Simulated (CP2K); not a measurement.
# C2H4GeO (SMILES OC#[C][GeH3]): GFN1-xTB

What is the energy change on altering one bond length of C2H4GeO at GFN1-xTB? 

The results are computed with CP2K 2026.2.

2 further runs of the same task are left out: 2 set aside as unsound or not needed.

## 1. The system as given

The species is C2H4GeO (8 atoms), meant as a singlet with charge 0. SMILES: `OC#[C][GeH3]`. The shape comes from GFN2-xTB, which is rough for such elements, and wasn't checked as a minimum.

Bond lengths: O1–C2 1.302 Å, C2–C3 1.206 Å, C3–Ge4 1.881 Å, O1–H5 0.964 Å, Ge4–H6 1.492 Å, Ge4–H7 1.491 Å, Ge4–H8 1.491 Å. Angles: O1–C2–C3 177.3°, C2–C3–Ge4 178.4°, C2–O1–H5 111.5°, C3–Ge4–H6 108.4°, C3–Ge4–H7 109.6°, C3–Ge4–H8 109.6°, H6–Ge4–H7 109.6°, H6–Ge4–H8 109.7°, H7–Ge4–H8 109.8°.

## 2. Energy and forces at GFN1-xTB

Contents of gas.inp:

```
&GLOBAL
  PROJECT gas
  RUN_TYPE ENERGY_FORCE
  PRINT_LEVEL MEDIUM
&END GLOBAL

&FORCE_EVAL
  METHOD QS
  &DFT
    CHARGE 0
    MULTIPLICITY 1
    &QS
      METHOD XTB
      EPS_DEFAULT 1.0E-10
      &XTB
        GFN_TYPE 1
        CHECK_ATOMIC_CHARGES F
      &END XTB
    &END QS
    &POISSON
      PERIODIC NONE
      POISSON_SOLVER ANALYTIC
    &END POISSON
    &SCF
      SCF_GUESS ATOMIC
      EPS_SCF 1.0E-06
      MAX_SCF 150
      ADDED_MOS 4
      &DIAGONALIZATION
        ALGORITHM STANDARD
      &END DIAGONALIZATION
      &MIXING
        METHOD BROYDEN_MIXING
        ALPHA 0.4
        NBUFFER 8
      &END MIXING
    &END SCF
    &PRINT
      &MOMENTS
        PERIODIC F
        REFERENCE COM
        MAX_MOMENT 1
      &END MOMENTS
      &MO ON
        ENERGIES T
        OCCUPATION_NUMBERS T
        NDIGITS 6
        &EACH
          QS_SCF 0
        &END EACH
        ADD_LAST NUMERIC
      &END MO
      &HIRSHFELD OFF
      &END HIRSHFELD
    &END PRINT
  &END DFT
  &SUBSYS
    &CELL
      ABC [angstrom] 21.1 19.8 18.2
      PERIODIC NONE
    &END CELL
    &COORD
      O      2.630270     0.981730     0.056120
      C      1.411190     0.524350     0.025190
      C      0.299610     0.060730    -0.040170
      Ge    -1.415800    -0.706950    -0.119800
      H      2.674610     1.841310     0.490690
      H     -2.392970     0.261640     0.458560
      H     -1.771520    -0.990440    -1.539690
      H     -1.435400    -1.972360     0.669100
    &END COORD
    &TOPOLOGY
      &CENTER_COORDINATES
      &END CENTER_COORDINATES
    &END TOPOLOGY
  &END SUBSYS
  &PRINT
    &FORCES ON
    &END FORCES
  &END PRINT
&END FORCE_EVAL
```

The run is started by

```console
$ OMP_NUM_THREADS=1 cp2k.psmp -i gas.inp -o gas.out
```

Standard output:

```text
CP2K| version string:                                       CP2K version 2026.2
[...]
 GLOBAL| Method name                                                        CP2K
[...]
 GLOBAL| Run type                                                   ENERGY_FORCE
[...]
                             - Atoms:                                          8
[...]
                             - Spherical basis functions:                     29
[...]
 Number of electrons:                                                         22
[...]
     1 NoMix/Diag. 0.40E+00    0.0     1.46596434       -12.4934060009 -1.25E+01
[...]
    59 Broy./Diag. 0.40E+00    0.0     0.00000050       -12.6752138537 -1.04E-06
  *** SCF run converged in    59 steps ***
[...]
 TB_DIPOLE| Moment [Debye]          0.85996330       1.89155185       0.83814511
 TB_DIPOLE| Derivative [a.u.]       0.00000000       0.00000000       0.00000000
[...]
 ENERGY| Total FORCE_EVAL ( QS ) energy [hartree]            -12.675213649799577
 FORCES| Atomic forces [hartree/bohr]
 FORCES|   Atom     x               y               z               |f|
 FORCES|      1 -5.78882177E-03 -1.25126196E-03  4.10852454E-04   5.93674269E-03
 FORCES|      2  2.29423312E-02  7.31990940E-03 -1.81485965E-04   2.40824536E-02
 FORCES|      3 -1.53164379E-02 -6.64839376E-03 -7.92944099E-04   1.67159555E-02
 FORCES|      4 -5.40423040E-03 -1.47040889E-03  1.22630032E-04   5.60203951E-03
 FORCES|      5  2.49304592E-03  2.04568040E-03  6.34551559E-04   3.28675249E-03
 FORCES|      6  8.91573645E-04 -1.52128901E-03 -7.81246962E-04   1.92861884E-03
 FORCES|      7  2.95412930E-04  1.76558885E-04  1.54411205E-03   1.58199995E-03
 FORCES|      8 -1.12873616E-04  1.34920495E-03 -9.56469066E-04   1.65768740E-03
 FORCES| Sum     1.11279800E-16 -5.89805982E-17  1.69135539E-17
 FORCES| Total atomic force                                       1.27074676E-16
[...]
```

Run time: 0.61 s. Hardware: 1 thread of Arm Neoverse N1, shared host; peak memory 0.15 GiB.

## 3. The distorted shape at the same level

Contents of molecule.inp:

```
&GLOBAL
  PROJECT molecule
  RUN_TYPE ENERGY_FORCE
  PRINT_LEVEL MEDIUM
&END

&FORCE_EVAL
  METHOD QUICKSTEP
  &DFT
    &QS
      METHOD XTB
      EPS_DEFAULT 1.0E-10
      &XTB
        GFN_TYPE 1
        CHECK_ATOMIC_CHARGES F
      &END
    &END
    &POISSON
      PERIODIC NONE
      POISSON_SOLVER ANALYTIC
    &END
    &SCF
      SCF_GUESS ATOMIC
      EPS_SCF 1.0E-06
      MAX_SCF 150
      ADDED_MOS 4
      &DIAGONALIZATION
        ALGORITHM STANDARD
      &END
      &MIXING
        METHOD BROYDEN_MIXING
        ALPHA 0.4
        NBUFFER 8
      &END
    &END
    &PRINT
      &MOMENTS
        PERIODIC F
        REFERENCE COM
        MAX_MOMENT 1
      &END
      &MO ON
        ENERGIES T
        OCCUPATION_NUMBERS T
        NDIGITS 6
        &EACH
          QS_SCF 0
        &END
        ADD_LAST NUMERIC
      &END
      &HIRSHFELD OFF
      &END
    &END
  &END
  &SUBSYS
    &CELL
      ABC 22 19.8 18.6
      PERIODIC NONE
    &END
    &COORD
      O      3.607452     0.013128    -0.522247
      C      2.388372    -0.444252    -0.553177
      C      1.276792    -0.907872    -0.618537
      Ge    -0.438618    -1.675552    -0.698167
      H      3.651792     0.872708    -0.087677
      H     -2.392970     0.261640     0.458560
      H     -0.794338    -1.959042    -2.118057
      H     -0.458218    -2.940962     0.090733
    &END
    &TOPOLOGY
      &CENTER_COORDINATES
      &END
    &END
  &END
  &PRINT
    &FORCES ON
    &END
  &END
&END
```

The run is started by

```console
$ OMP_NUM_THREADS=1 cp2k.psmp -i molecule.inp -o molecule.out
```

Standard output:

```text
CP2K| version string:                                       CP2K version 2026.2
[...]
 GLOBAL| Method name                                                        CP2K
[...]
 GLOBAL| Run type                                                   ENERGY_FORCE
[...]
                             - Atoms:                                          8
[...]
                             - Spherical basis functions:                     29
[...]
 Number of electrons:                                                         22
[...]
     1 NoMix/Diag. 0.40E+00    0.0     1.81321775       -12.2458085630 -1.22E+01
[...]
    98 Broy./Diag. 0.40E+00    0.0     0.00000083       -12.5607951644 -1.53E-07
  *** SCF run converged in    98 steps ***
[...]
 TB_DIPOLE| Moment [Debye]          2.08612087       0.48409451       0.02765819
 TB_DIPOLE| Derivative [a.u.]       0.00000000       0.00000000       0.00000000
[...]
 ENERGY| Total FORCE_EVAL ( QS ) energy [hartree]            -12.560795406884457
 FORCES| Atomic forces [hartree/bohr]
 FORCES|   Atom     x               y               z               |f|
 FORCES|      1 -5.22492093E-03 -2.34916740E-03 -2.55364378E-04   5.73442213E-03
 FORCES|      2  1.94238329E-02  8.77388001E-03  9.77635011E-04   2.13359327E-02
 FORCES|      3 -1.93107678E-02 -5.96360437E-03  1.83803947E-04   2.02114847E-02
 FORCES|      4 -6.80309314E-03  5.90822222E-03  3.59618184E-03   9.70163336E-03
 FORCES|      5  2.19790325E-03  1.74270649E-03  5.99870198E-04   2.86838785E-03
 FORCES|      6  1.86320570E-02 -1.98936713E-02 -1.16543844E-02   2.96434880E-02
 FORCES|      7 -4.45251017E-03  5.86922794E-03  3.25157393E-03   8.05266517E-03
 FORCES|      8 -4.46250111E-03  5.91240643E-03  3.30068383E-03   8.10956100E-03
 FORCES| Sum     5.85469173E-16 -6.76542156E-17 -1.60461922E-17
 FORCES| Total atomic force                                       5.89583519E-16
[...]
```

It took 0.66 s on 1 thread of Arm Neoverse N1, shared host; peak memory 0.15 GiB.

## 4. Results

Level: GFN1-xTB.

| quantity | value |
| --- | --- |
| first shape: total energy | -12.67521 Eh |
| first shape: dipole moment (from atomic charges alone) | 2.24 D |
| first shape: HOMO energy | -12.22 eV |
| first shape: LUMO energy | -6.73 eV |
| first shape: HOMO–LUMO gap | 5.49 eV |
| first shape: dispersion energy | -5.34 kJ/mol |
| first shape: largest force on an atom | 1.238 eV/Å |
| distorted shape: total energy | -12.56080 Eh |
| distorted shape: dipole moment (from atomic charges alone) | 2.14 D |
| distorted shape: HOMO energy | -10.59 eV |
| distorted shape: LUMO energy | -9.14 eV |
| distorted shape: HOMO–LUMO gap | 1.45 eV |
| distorted shape: dispersion energy | -5.67 kJ/mol |
| distorted shape: largest force on an atom | 1.524 eV/Å |
| energy change with the Ge4–H6 bond stretched from 1.492 to 2.985 Å | 3.113 eV |

What this shows: One bond (distorted shape) is far stretched, which a spin-restricted single reference describes badly. With the Ge4–H6 bond stretched from 1.492 to 2.985 Å the energy rises by 3.11 eV (300 kJ/mol). The first shape isn't relaxed at this level, so the change isn't measured from a minimum. A restricted reference can't describe the breaking bond well at this length. The largest force (first shape) is 1.24 eV/Å: the shape isn't a stationary point for this species at this level. The dipole (first shape) comes from point charges on the atoms alone, without atomic dipoles, so it is partial. The dipole (distorted shape) comes from point charges on the atoms alone, without atomic dipoles, so it is partial.
